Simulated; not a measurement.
# NaGa2: a trial structure relaxed, part 3 of 3

Where does NaGa2 go from the start given, AlB2 type (P6/mmm, No. 191)?

DFT PBE, scalar-relativistic, plane waves, PAW. Earlier steps stand in the parts before.

## (5) Variant: starting moments, spin_polarized true

Input file input.yaml:

```yaml
crystal:
  lattice:
    - [4.5253561044, 0.0, 0.0]
    - [-2.2626780522, 3.9190733476, 0.0]
    - [0.0, 0.0, 3.5839838018]
  atoms:
    - { symbol: Na, position: [0.0, 0.0, 0.0], spin: 1.0 }
    - { symbol: Ga, position: [0.3333333333, 0.6666666667, 0.5], spin: -4.0 }
    - { symbol: Ga, position: [0.6666666667, 0.3333333333, 0.5], spin: -1.0 }
basis:
  ecutwfc: 420
kpoints:
  mp_grid: { grid: [12, 12, 12] }
hamiltonian:
  xc: pbe
scf:
  occupations: { method: gaussian, width: 0.1 }
output:
  forces: true
  eigenvalues: true
  stress: true
magnetization:
  spin_polarized: true
```

Started as:

```bash
> dft run input.yaml --threads 1 --pin off --max-ram 2560MiB --backend cpu --events-out ev --progress --plain --runs-dir out
```

The program printed, cut to the lines that bear on the results:

```text
Warning: RAYON_NUM_THREADS=1 ignored (pool sized by the plan → 1); use --threads N
[...]
Pseudopotentials: kind: paw
Pseudopotential: Na, paw, valence charge 9, recommended cutoff 420 eV (normal), Na.paw
Pseudopotential: Ga, paw, valence charge 13, recommended cutoff 420 eV (normal), Ga.paw
Functional definition: PBE
[...]
Crystal: 3 atoms, lattice volume = 63.563 Å³
Basis set: ecut = 420 eV, 1229 PW (Γ), exchange–correlation on 64×64×48 points (8 copies of the dense FFT grid, shifted against one another)
[...]
WARN: the starting moments were not kept: the SCF closed with an absolute magnetisation of 8.8e-6 μB, where they sum to 6 μB in size (3 sites). That is at most 0.1 of that sum. Measured as dr2_m measures the in/out step, that magnetisation stands 4.7e-12 eV from none, at or under the [...]
Free energy (F): -9052.822839 eV
[...]
E sigma→0 (E₀):  -9052.820737 eV
Entropy (-TS):   -0.004203 eV (-1.401 meV/atom)
Fermi energy:    6.829641 eV
[...]
--- Forces (eV/Å), atoms counted from 1 ---
  atom   1  Na     0.00000000     0.00000000     0.00000000
  atom   2  Ga     0.00000000    -0.00000000     0.00000000
  atom   3  Ga     0.00000000     0.00000000     0.00000000
[...]
--- Stress (GPa, compression-positive) ---
       -0.013059      -0.000000       0.000000
       -0.000000      -0.013059       0.000000
        0.000000       0.000000      -0.020371
  P = ⅓ Tr σ = -0.0155 GPa (-0.155 kbar)
--- Band table (eV; the first three rows and the last of 266) ---
[... band rows left out ...]
[...]
```

Wall time 2.1 min (1 thread of Arm Neoverse N1, shared host); peak memory 0.61 GiB.

| run | ending | energy change | pressure (GPa) | gap (eV) | force (eV/Å) | cycles | time |
| --- | --- | --- | --- | --- | --- | --- | --- |
| step 4 | converged | 0 | 0.0 | 0.00 | 0.00 | - | 3.4 min |
| variant | converged | 0.0 meV/atom | 0.0 | 0.00 | 0.00 | 15 | 2.1 min |

With the changed spin polarisation the energy stays within 0.5 meV/atom: no moment survives, so both runs end on the same non-magnetic state.

## (6) Relaxing again on a mesh for the new cell

Input file input.yaml:

```yaml
crystal:
  lattice:
    - [4.5253561044, 0.0, 0.0]
    - [-2.2626780522, 3.9190733476, 0.0]
    - [0.0, 0.0, 3.5839838018]
  atoms:
    - { symbol: Na, position: [0.0, 0.0, 0.0] }
    - { symbol: Ga, position: [0.3333333333, 0.6666666667, 0.5] }
    - { symbol: Ga, position: [0.6666666667, 0.3333333333, 0.5] }
basis:
  ecutwfc: 420
kpoints:
  mp_grid: { grid: [12, 12, 14] }
hamiltonian:
  xc: pbe
scf:
  occupations: { method: gaussian, width: 0.1 }
output:
  forces: true
  stress: true
  eigenvalues: true
relax:
  adjacent_minimum: "off"
  f_tol: 0.01
  max_steps: 80
  cell: { stress_tol: 0.05 }
```

Started as:

```bash
> dft run input.yaml --threads 1 --pin off --max-ram 2560MiB --backend cpu --events-out ev --progress --plain --runs-dir out
```

The program printed, cut to the lines that bear on the results:

```text
Warning: RAYON_NUM_THREADS=1 ignored (pool sized by the plan → 1); use --threads N
[...]
[... 4 set-up lines as earlier in the session ...]
[...]
Crystal: 3 atoms, lattice volume = 63.563 Å³
[...]
  F+E_penalty+E_count = -9052.82284521 eV   max|allowed force component| = 2.652e-16 eV/Å   (the final SCF, on the basis selected at the relaxed cell)
  cell:  # Å, volume = 64.2563 Å³
    - [4.504079728126487, -1.0080938248269327e-33, 0.0]
    - [-2.2520398640632435, 3.900647465228045, 0.0]
    - [0.0, 0.0, 3.6574046032326315]
  atoms:
    - { symbol: Na, position: [2.5092754453054273e-35, -4.675361207502918e-35, 0.0] }
    - { symbol: Ga, position: [0.33333333333333326, 0.6666666666666665, 0.5] }
    - { symbol: Ga, position: [0.6666666666666667, 0.33333333333333326, 0.5] }
```

Run time: 1.8 min. Hardware: 1 thread of Arm Neoverse N1, shared host; peak memory 0.46 GiB.

Relaxation path:

| step | E - E(step 1) (eV/cell) | largest force component (eV/Å) | pressure (GPa) | volume (Å³) |
| --- | --- | --- | --- | --- |
| 1 | 0.0000 | 0.0000 | 0.00 | 63.56 |
| 2 | -0.0007 | 0.0000 | 0.03 | 63.71 |
| 3 | -0.0013 | 0.0000 | -0.01 | 64.16 |
| 4 | -0.0014 | 0.0000 | 0.02 | 64.26 |
| 5 | -0.0015 | 0.0000 | 0.02 | 64.26 |

Step 1 is the start. Step 5 repeats the geometry before it on a plane-wave basis chosen anew for that cell, so its energy need not be comparable with the rows above.

|  | before | after | change |
| --- | --- | --- | --- |
| a (Å) | 4.525 | 4.504 | -0.5 % |
| b (Å) | 4.525 | 4.504 | -0.5 % |
| c (Å) | 3.584 | 3.657 | +2.0 % |
| volume (Å³/atom) | 21.19 | 21.42 | +1.1 % |
| shortest distance (Å) | 2.613 | 2.600 | -0.5 % |
| space group (0.01 Å) | P6/mmm | P6/mmm | same |

The run keeps the 24 symmetry operations of the start, so it could not have lowered the symmetry.

## (7) Variant: occupations.method tetrahedron_uncorrected, width left out

Input file input.yaml:

```yaml
crystal:
  lattice:
    - [4.5040797281, 0.0, 0.0]
    - [-2.2520398641, 3.9006474652, 0.0]
    - [0.0, 0.0, 3.6574046032]
  atoms:
    - { symbol: Na, position: [0.0, 0.0, 0.0] }
    - { symbol: Ga, position: [0.3333333333, 0.6666666667, 0.5] }
    - { symbol: Ga, position: [0.6666666667, 0.3333333333, 0.5] }
basis:
  ecutwfc: 420
kpoints:
  mp_grid: { grid: [12, 12, 14] }
hamiltonian:
  xc: pbe
scf:
  occupations: { method: tetrahedron_uncorrected }
output:
  forces: true
  eigenvalues: true
  stress: true
```

Started as:

```bash
> dft run input.yaml --threads 1 --pin off --max-ram 2560MiB --backend cpu --events-out ev --progress --plain --runs-dir out
```

The program printed, cut to the lines that bear on the results:

```text
Warning: RAYON_NUM_THREADS=1 ignored (pool sized by the plan → 1); use --threads N
[...]
[... 4 set-up lines as earlier in the session ...]
[...]
Crystal: 3 atoms, lattice volume = 64.256 Å³
[...]
Fermi energy:    6.712042 eV
[...]
--- Forces (eV/Å), atoms counted from 1 ---
  atom   1  Na     0.00000000     0.00000000     0.00000000
  atom   2  Ga     0.00000000    -0.00000000     0.00000000
  atom   3  Ga    -0.00000000     0.00000000     0.00000000
[...]
--- Stress (GPa, compression-positive) ---
        0.183936      -0.000000       0.000000
       -0.000000       0.183936       0.000000
        0.000000       0.000000       0.042619
  P = ⅓ Tr σ = 0.1368 GPa (1.368 kbar)
--- Band table (eV; the first three rows and the last of 152) ---
[... band rows left out ...]
[...]
```

Run time: 24 s. Hardware: 1 thread of Arm Neoverse N1, shared host; peak memory 0.43 GiB.

| run | ending | energy change | pressure (GPa) | gap (eV) | force (eV/Å) | cycles | time |
| --- | --- | --- | --- | --- | --- | --- | --- |
| step 6 | converged | 0 | 0.0 | 0.00 | 0.00 | - | 1.8 min |
| variant | converged | +13.2 meV/atom (σ→0) | 0.1 | 0.00 | 0.00 | 8 | 24 s |

Changing the smearing moves the energy by +13.2 meV/atom (σ→0 values).

## (8) Results

The summary covers parts 1 to 3. Changes of volume or cell count from the first structure of part 1.

Formation energies count from the elements, computed with the same settings in runs not shown here.

```
                          quantity                                                                       value
                              cell  a = 4.504 Å, b = 4.504 Å, c = 3.657 Å, α = 90.00°, β = 90.00°, γ = 120.00°
                       space group                                                            P6/mmm (No. 191)
                            volume                                                               21.42 Å³/atom
                   gap on the mesh                                                                none (metal)
formation energy from the elements                                                              -0.122 eV/atom
```

**Reading.** The space group stayed P6/mmm, and from the first guess the volume went from 17.46 to 21.42 Å³/atom. With -0.12 eV/atom it lies under the elements, which doesn't yet make it stable against other compounds of them.
